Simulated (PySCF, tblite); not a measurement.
# C6H12GeO2: geometry, infrared bands and NMR shifts

Aim: predict the infrared bands and NMR shifts of C6H12GeO2 (`[CH3][Ge@H]1[CH2][C@](C)(C(=O)O)[CH2]1`).

Programs: tblite 0.8.0 and PySCF 2.14.0, with density-fitted response routines of our own. Each step states its level of theory. These are calculated values for one molecule in the gas phase, unless marked as measured. Atoms are numbered from 0 throughout.

## (1) The molecule as given

21 atoms, charge 0, multiplicity 1; geometry from: force field or distance geometry start.

Bonds of the start (Å): C0–Ge1 1.93, Ge1–C2 1.91, C2–C3 1.50, C3–C4 1.53, C3–C5 1.50, C5–O6 1.27, C5–O7 1.40, C3–C8 1.51, C8–Ge1 1.92, C0–H9 1.10, C0–H10 1.10, C0–H11 1.12, Ge1–H12 1.54, C2–H13 1.13, C2–H14 1.13, C4–H15 1.10, C4–H16 1.11, C4–H17 1.13, O7–H18 1.03, C8–H19 1.10, C8–H20 1.13.

## (2) Relaxing the molecule with GFN2-xTB

What the job is given:

```
{"job": {"kind": "relax", "xc": "GFN2-xTB", "basis": "xTB"}, "charge": 0, "multiplicity": 1}
C      3.143700     0.193200     0.051800
Ge     1.382700     0.634000     0.712900
C      0.101800     0.537200    -0.701300
C     -0.857300    -0.278800     0.119100
C     -1.492400    -1.353800    -0.757200
C     -1.876500     0.631400     0.737600
O     -1.947900     0.683700     2.008100
O     -2.710800     1.424600    -0.057600
C      0.188400    -0.830700     1.063500
H      3.265100    -0.876400    -0.180800
H      3.891100     0.550300     0.775400
H      3.266800     0.764600    -0.907700
H      1.276100     1.801500     1.717100
H      0.525700    -0.062000    -1.560800
H     -0.325900     1.536900    -0.990600
H     -2.370200    -1.819600    -0.275900
H     -0.724300    -2.099000    -1.063900
H     -1.811400    -0.827100    -1.706700
H     -3.409300     2.049000     0.359100
H      0.619800    -1.769800     0.674500
H     -0.144200    -0.872200     2.137800
```

Started as:

```sh
$ OMP_NUM_THREADS=1 python probes_run.py task.json out
```

This one command runs all jobs of the session in turn.

The program printed:

```text
step      E/eV     max force
  0    -787.89425    4.794
  1    -788.36195    5.202
  2    -788.59543    1.222
  3    -788.71267    1.076
  4    -788.97971    0.752
  5    -789.03642    0.576
  6    -789.06649    0.353
  7    -789.07778    0.300
  8    -789.09079    0.279
  9    -789.10025    0.276
 10    -789.10810    0.226
 11    -789.11450    0.170
 12    -789.12007    0.169
 13    -789.12469    0.176
 14    -789.12860    0.168
 15    -789.13192    0.144
 16    -789.13505    0.173
 17    -789.13836    0.146
 18    -789.14222    0.163
 19    -789.14670    0.163
 20    -789.15145    0.212
 21    -789.15589    0.217
 22    -789.15981    0.154
 23    -789.16329    0.180
 24    -789.16640    0.154
 25    -789.16950    0.141
 26    -789.17317    0.198
 27    -789.17787    0.199
 28    -789.18370    0.261
 29    -789.19017    0.277
 30    -789.19662    0.222
 31    -789.20304    0.201
 32    -789.20974    0.192
 33    -789.21569    0.258
 34    -789.21338    0.713
 35    -789.22304    0.175
 36    -789.22531    0.108
 37    -789.22830    0.186
 38    -789.22974    0.168
 39    -789.23252    0.168
 40    -789.23629    0.142
 41    -789.24243    0.215
 42    -789.24981    0.254
 43    -789.25301    0.685
 44    -789.26320    0.216
 45    -789.26769    0.120
 46    -789.27486    0.191
 47    -789.28032    0.312
 48    -789.28682    0.262
 49    -789.29184    0.211
 50    -789.29556    0.153
 51    -789.29647    0.344
 52    -789.30050    0.113
 53    -789.30297    0.150
 54    -789.30604    0.108
 55    -789.30740    0.094
 56    -789.30894    0.161
 57    -789.31016    0.132
 58    -789.31143    0.069
 59    -789.31232    0.078
 60    -789.31371    0.102
 61    -789.31531    0.107
 62    -789.31726    0.104
 63    -789.31940    0.101
 64    -789.32176    0.103
 65    -789.32390    0.121
 66    -789.32547    0.101
 67    -789.32645    0.077
 68    -789.32705    0.049
 69    -789.32747    0.047
 70    -789.32784    0.063
 71    -789.32824    0.071
 72    -789.32871    0.056
 73    -789.32942    0.046
 74    -789.32994    0.080
 75    -789.33068    0.101
 76    -789.33142    0.088
 77    -789.33220    0.053
 78    -789.33286    0.064
 79    -789.33346    0.078
 80    -789.33404    0.105
 81    -789.33470    0.101
 82    -789.33538    0.068
 83    -789.33595    0.057
 84    -789.33641    0.063
 85    -789.33692    0.077
 86    -789.33767    0.101
 87    -789.33863    0.100
 88    -789.33939    0.193
 89    -789.34020    0.099
 90    -789.34067    0.097
 91    -789.34117    0.077
 92    -789.34153    0.056
 93    -789.34192    0.033
 94    -789.34219    0.030
 95    -789.34243    0.034
 96    -789.34262    0.034
 97    -789.34274    0.026
 98    -789.34282    0.036
 99    -789.34291    0.028
100    -789.34299    0.036
101    -789.34303    0.020
102    -789.34307    0.016
103    -789.34310    0.015
104    -789.34317    0.023
105    -789.34325    0.026
106    -789.34333    0.020
107    -789.34339    0.019
108    -789.34345    0.016
109    -789.34352    0.024
110    -789.34361    0.022
111    -789.34367    0.015
112    -789.34369    0.015
113    -789.34372    0.013
114    -789.34375    0.015
115    -789.34380    0.018
116    -789.34386    0.016
117    -789.34390    0.013
118    -789.34393    0.013
119    -789.34396    0.017
120    -789.34400    0.019
121    -789.34404    0.018
122    -789.34407    0.013
123    -789.34408    0.007
```

Step by step: (not every step is listed)

```
step  energy from step 0 (eV)  largest force (eV/Å)
   0                   0.0000                4.7937
   1                  -0.4677                5.2020
   2                  -0.7012                1.2216
   3                  -0.8184                1.0763
   4                  -1.0855                0.7521
   5                  -1.1422                0.5762
   6                  -1.1722                0.3527
   7                  -1.1835                0.2999
   8                  -1.1965                0.2785
  19                  -1.2524                0.1625
  30                  -1.3024                0.2219
  41                  -1.3482                0.2151
  52                  -1.4062                0.1135
  63                  -1.4251                0.1007
  74                  -1.4357                0.0798
  85                  -1.4427                0.0767
  96                  -1.4484                0.0338
 107                  -1.4491                0.0194
 118                  -1.4497                0.0129
 119                  -1.4497                0.0169
 120                  -1.4497                0.0189
 121                  -1.4498                0.0176
 122                  -1.4498                0.0135
 123                  -1.4498                0.0071
```

Distances of close pairs at the start and the end, largest changes first:

```
  bond  before (Å)  after (Å)  change (Å)
Ge1–C2       1.911      1.998      +0.088
Ge1–C8       1.922      1.998      +0.076
 C5–O7       1.399      1.333      -0.067
 C5–O6       1.274      1.208      -0.066
C0–Ge1       1.932      1.992      +0.060
O7–H18       1.025      0.971      -0.054
C4–H17       1.132      1.088      -0.044
 C2–C3       1.503      1.546      +0.043
```

The next job starts from the end point, and lists it.

## (3) Harmonic vibrations with GFN2-xTB

What the job is given:

```
{"job": {"kind": "ir", "xc": "GFN2-xTB", "basis": "xTB"}, "charge": 0, "multiplicity": 1}
C      3.249182     0.188131     0.272556
Ge     1.370244     0.735094     0.644866
C      0.135335     0.617331    -0.921459
C     -0.843562    -0.221283    -0.068325
C     -1.629737    -1.272862    -0.831605
C     -1.717578     0.771698     0.637931
O     -1.267861     1.683440     1.289644
O     -3.030026     0.584918     0.502649
C      0.114573    -0.774808     1.011158
H      3.266588    -0.698552    -0.353005
H      3.777838    -0.032752     1.194500
H      3.784884     0.979718    -0.241847
H      1.350137     1.956645     1.524432
H      0.559125     0.000478    -1.713930
H     -0.322190     1.492085    -1.376707
H     -2.270467    -1.835612    -0.155860
H     -0.944745    -1.964123    -1.319088
H     -2.255517    -0.807894    -1.590671
H     -3.514377     1.269026     0.992681
H      0.536472    -1.723126     0.678136
H     -0.357238    -0.930611     1.978176
```

The program printed:

```text
mode    cm-1     km/mol
  1      36.6      3.14
  2     104.0      2.84
  3     112.2      0.31
  4     117.9      0.57
  5     129.6      7.57
  6     207.3      0.03
  7     244.2      2.88
  8     247.7      0.35
  9     312.4     11.50
 10     314.4      3.65
 11     344.1      2.69
 12     489.3     26.38
 13     489.7      2.27
 14     557.7     97.49
 15     559.7     12.09
 16     584.4     34.74
 17     624.9     70.77
 18     628.6     22.56
 19     669.8     19.11
 20     701.1    152.45
 21     739.3    110.77
 22     740.2     19.38
 23     765.3     90.42
 24     802.2    112.38
 25     819.0     41.28
 26     910.8      2.49
 27     950.2      2.20
 28    1023.4     20.93
 29    1046.1      3.34
 30    1108.9     42.94
 31    1128.8      3.59
 32    1140.1    266.07
 33    1183.7      1.21
 34    1202.6     55.65
 35    1239.0     36.93
 36    1314.8     31.16
 37    1316.7     99.10
 38    1410.4      4.82
 39    1447.0      2.06
 40    1453.8      3.84
 41    1458.8      0.36
 42    1465.0      0.26
 43    1492.3      1.45
 44    1494.6     10.44
 45    1751.9    324.72
 46    1959.0    363.96
 47    2969.6      0.96
 48    2973.3     62.66
 49    3003.0     40.16
 50    3004.3     33.81
 51    3023.4     39.42
 52    3029.4     12.51
 53    3029.9      9.63
 54    3030.4     50.94
 55    3033.3     33.21
 56    3035.4     26.43
 57    3429.9     28.91
```

Hardware: 1 thread of Arm Neoverse V1, shared host.

Which atoms move in the most intense modes:

```
cm⁻¹  km/mol                                   atoms
 558    97.5               O6 23 %, C0 12 %, C4 12 %
 701   152.4  H12 16 %, H14 12 %, H20 12 %, H13 12 %
 739   110.8               C2 15 %, C5 13 %, O7 11 %
 802   112.4    H9 35 %, C0 15 %, H12 14 %, H10 12 %
1140   266.1                       H18 35 %, O7 30 %
1317    99.1               C3 24 %, C5 19 %, H9 10 %
1752   324.7                        C5 62 %, O6 35 %
1959   364.0                                H12 98 %
```

## (4) Shielding tensors: PBE0/pcSseg-1

Same as in step 3 but for these lines:

```diff
@@ -1,2 +1,2 @@
-{"job": {"kind": "ir", "xc": "GFN2-xTB", "basis": "xTB"}, "charge": 0, "multiplicity": 1}
+{"job": {"kind": "nmr", "xc": "PBE0", "basis": "pcSseg-1"}, "charge": 0, "multiplicity": 1}
 C      3.249182     0.188131     0.272556
```

Method: GIAO PBE0/pcSseg-1 NMR shielding, non-relativistic, gas phase.

The program printed:

```text
coarse grid: 78520 points
cycle   1  E = -2462.1213737539  dE =  6.096e-01  |g| = 1.293e+00  |ddm| = 4.207e+00
cycle   2  E = -2461.8040778315  dE =  3.173e-01  |g| = 1.823e+00  |ddm| = 2.036e+00
cycle   3  E = -2462.3239205789  dE = -5.198e-01  |g| = 4.058e-01  |ddm| = 1.475e+00
cycle   4  E = -2462.3518555597  dE = -2.793e-02  |g| = 1.030e-01  |ddm| = 3.322e-01
cycle   5  E = -2462.3535467041  dE = -1.691e-03  |g| = 2.744e-02  |ddm| = 8.262e-02
cycle   6  E = -2462.3536865659  dE = -1.399e-04  |g| = 6.133e-03  |ddm| = 2.371e-02
cycle   7  E = -2462.3536926435  dE = -6.078e-06  |g| = 1.946e-03  |ddm| = 6.098e-03
final grid: 167168 points
cycle   8  E = -2462.3537262149  dE =  8.086e-07  |g| = 2.940e-03  |ddm| = 5.938e-03
cycle   9  E = -2462.3537230290  dE =  3.186e-06  |g| = 4.990e-03  |ddm| = 7.047e-03
cycle  10  E = -2462.3537279729  dE = -4.944e-06  |g| = 6.385e-04  |ddm| = 4.299e-03
cycle  11  E = -2462.3537280473  dE = -7.441e-08  |g| = 9.465e-05  |ddm| = 4.856e-04
cycle  12  E = -2462.3537280491  dE = -1.792e-09  |g| = 1.596e-05  |ddm| = 1.051e-04
cycle  13  E = -2462.3537280491  dE = -4.502e-11  |g| = 4.286e-06  |ddm| = 1.379e-05
converged SCF energy = -2462.3537280491

GIAO shielding tensors (ppm)
atom      isotropic    diamagn.    paramagn.     s11        s22        s33       span
  0 C      183.658     250.544     -66.886    177.317    179.173    194.483     17.166
  1 Ge    1391.914    2756.549   -1364.635   1262.516   1402.403   1510.823    248.306
  2 C      149.026     250.410    -101.384    125.345    143.202    178.531     53.186
  3 C      141.048     253.129    -112.081    135.282    142.133    145.730     10.448
  4 C      157.849     243.884     -86.035    140.740    149.977    182.830     42.090
  5 C       -1.691     254.221    -255.912   -106.305     25.977     75.255    181.560
  6 O      -75.535     406.557    -482.092   -274.048   -218.175    265.619    539.667
  7 O      125.748     389.602    -263.854     -9.654    155.694    231.205    240.858
  8 C      148.806     250.849    -102.042    124.944    143.055    178.420     53.476
  9 H       31.414      31.410       0.004     26.162     29.905     38.175     12.013
 10 H       31.311      28.515       2.795     26.464     28.063     39.405     12.942
 11 H       31.314      28.710       2.604     26.482     28.080     39.380     12.899
 12 H       26.041      30.205      -4.164     18.116     23.170     36.836     18.720
 13 H       30.194      33.301      -3.107     26.184     29.611     34.788      8.604
 14 H       29.883      32.472      -2.589     25.902     27.701     36.046     10.144
 15 H       30.084      29.809       0.275     26.081     27.694     36.476     10.395
 16 H       30.618      30.615       0.003     26.184     29.931     35.740      9.556
 17 H       30.095      29.840       0.255     26.104     27.667     36.514     10.410
 18 H       25.700      29.769      -4.070     20.249     22.492     34.357     14.108
 19 H       30.190      33.256      -3.066     26.171     29.645     34.754      8.583
 20 H       29.878      32.417      -2.539     25.881     27.712     36.040     10.160
```

Run time: 68 s. Hardware: 1 thread of Arm Neoverse V1, shared host; peak memory 1.1 GiB.

Shifts follow as δ = σ(reference) − σ, with reference shieldings (ppm) from runs at the same level and on the same kind of geometry: ¹H TMS 31.72, ¹³C TMS 186.9, ¹⁷O H2O 336.1, ⁷³Ge GeMe4 1331. The references are single molecules in the gas phase, so shifts against H2O, NH3, PH3, H3PO4 or CFCl3 are not on the usual liquid scales and can be off by tens of ppm. Atoms listed in one row are averaged.

```
        atoms                                                  environment  σ (ppm)  δ (ppm)
           C5                                       carboxylic acid carbon     -1.7    188.6
           C3                        quaternary sp3 carbon α to a carbonyl    141.0     45.9
       C2, C8                                         sp3 CH2 bonded to Ge    148.9     38.0
           C4                                                methyl carbon    157.8     29.1
           C0                                   methyl carbon bonded to Ge    183.7      3.3
          H18                          hydrogen on an acid hydroxyl oxygen    25.70     6.02
          H12  hydrogen on a germanium bonded to 3 C, in a 4-membered ring    26.04     5.68
     H14, H20                          hydrogen on an sp3 CH2 bonded to Ge    29.88     1.84
     H13, H19                          hydrogen on an sp3 CH2 bonded to Ge    30.19     1.52
H15, H16, H17                                  hydrogen on a methyl carbon    30.27     1.45
 H9, H10, H11                     hydrogen on a methyl carbon bonded to Ge    31.35     0.37
          Ge1             germanium bonded to 3 C, H, in a 4-membered ring     1392      -61
           O6                                              carbonyl oxygen    -75.5    411.6
           O7                                         acid hydroxyl oxygen    125.7    210.3
```

The run also stored atomic charges by several schemes (e):

```
 atoms  Mulliken    IAO  Hirshfeld  ESP fit
    C0     -0.54  -0.69      -0.21    -0.76
   Ge1      0.54   0.77       0.37     0.70
C2, C8     -0.29  -0.50      -0.16    -0.63
    C3     -0.72   0.00       0.00     0.55
    C4     -0.08  -0.42      -0.13    -0.63
    C5      0.64   0.53       0.22     0.63
    O6     -0.42  -0.48      -0.25    -0.57
    O7     -0.36  -0.47      -0.15    -0.60
```

Mayer bond orders: C0–Ge1 0.99, Ge1–C2 0.92, C2–C3 0.95, C3–C4 1.04, C3–C5 0.86, C5–O6 1.91, C5–O7 1.17, C3–C8 0.95, C8–Ge1 0.92.

Ring of atoms Ge1, C2, C3, C8: NICS(0) -0.7, NICS(1) -0.3, NICS(1)zz 1.5 ppm (means of both faces).

The two faces differ (NICS(1)zz -2.3 and 5.4 ppm).

The fields below are evaluated on a grid from the run's orbitals.

Frontier orbitals at PBE0/pcSseg-1, with the share of their density that lies nearest to each atom:

```
orbital  energy (eV)                    lies on
   HOMO        -7.52  O6 24 %; C0 16 %; Ge1 9 %
   LUMO         0.31  C5 43 %; O6 23 %; O7 10 %
```

ELF in a plane through or near 11 of the atoms.

Ten even steps from ' ' (0.00) to '@' (1.00):
```
                                                        
                                                        
                    ..                                  
                ++@@@@@@..  ::==****--                  
              ..%%@@@@@@--  **%%%%%%--  ::**..          
              ..##@@@@@@++  %%**==%%....%%@@%%          
                --%%@@%%==  ##%%++##::==@@@@**          
            ..::--::==--....  --==**%%**==##::          
        ..--==++##..--##....  ==##--**++==%%--          
        ::**::::%%==--::....==--**%%..==%%%%==          
        ::++..::##**::::....++##..**    ..::            
        ..==@@@@%%--        ==++@@%%==--                
        ..**@@@@@@--        ..==**==--**::              
          ++@@@@@@::        ..%%@@++====::              
          ..##%%++          **@@@@@@==::                
                            %%@@@@@@::                  
                            --@@@@%%..                  
                                                        
                                                        
                                                        
```
The map spans 12.9 Å across and 9.8 Å up, centred on the molecule. Atoms in the plane (x, y in Å): C0 (-3.3, -0.1), Ge1 (-1.5, 0.8), C3 (0.9, -0.2), C4 (1.8, -1.4), C5 (1.6, 1.1), O6 (1.1, 2.2), O7 (2.9, 1.0), H9 (-3.2, -1.2), H12 (-1.6, 2.3), H16 (1.2, -2.3), H18 (3.3, 1.9).

On the surface of density 0.002 e/bohr³ the electrostatic potential runs from -1.56 V near O6 to 2.13 V near H18.

## (5) Outcome

| quantity | value |
| --- | --- |
| strongest single infrared mode (GFN2-xTB) | 1959 cm⁻¹, 364 km/mol |
| zero-point energy (GFN2-xTB) | 103.5 kcal/mol |
| ¹³C shifts against TMS (PBE0/pcSseg-1, means over atoms taken as alike) | 188.6, 45.9, 38.0, 29.1, 3.3 ppm |
| ¹H shifts against TMS (PBE0/pcSseg-1, means over atoms taken as alike) | 6.02, 5.68, 1.84, 1.52, 1.45, 0.37 ppm |
| ⁷³Ge shifts against GeMe4 (PBE0/pcSseg-1) | -61 ppm |
| ¹⁷O shifts against H2O (PBE0/pcSseg-1) | 411.6, 210.3 ppm |
| surface potential, least and greatest | -1.56 V and 2.13 V |

Over 123 steps the energy fell by 1.450 eV; of the close pairs, Ge1–C2 changed most, 1.911 to 1.998 Å. No mode is imaginary among the 57: a minimum at this level. The strongest single mode, at 1959 cm⁻¹, moves mainly H12. Unscaled tight-binding wavenumbers are off by several per cent, some by more. Its intensities can rank the bands wrongly. The most deshielded carbon is C5 (carboxylic acid carbon), at 188.6 ppm: it is a carbonyl in resonance with an O or N lone pair, the region of acids, esters and amides. At PBE0/pcSseg-1: Shielding is most anisotropic at O6 (span 540 ppm, paramagnetic term -482 ppm). Spin-orbit coupling is left out, which matters for shieldings and couplings at and beside the heavy atoms.
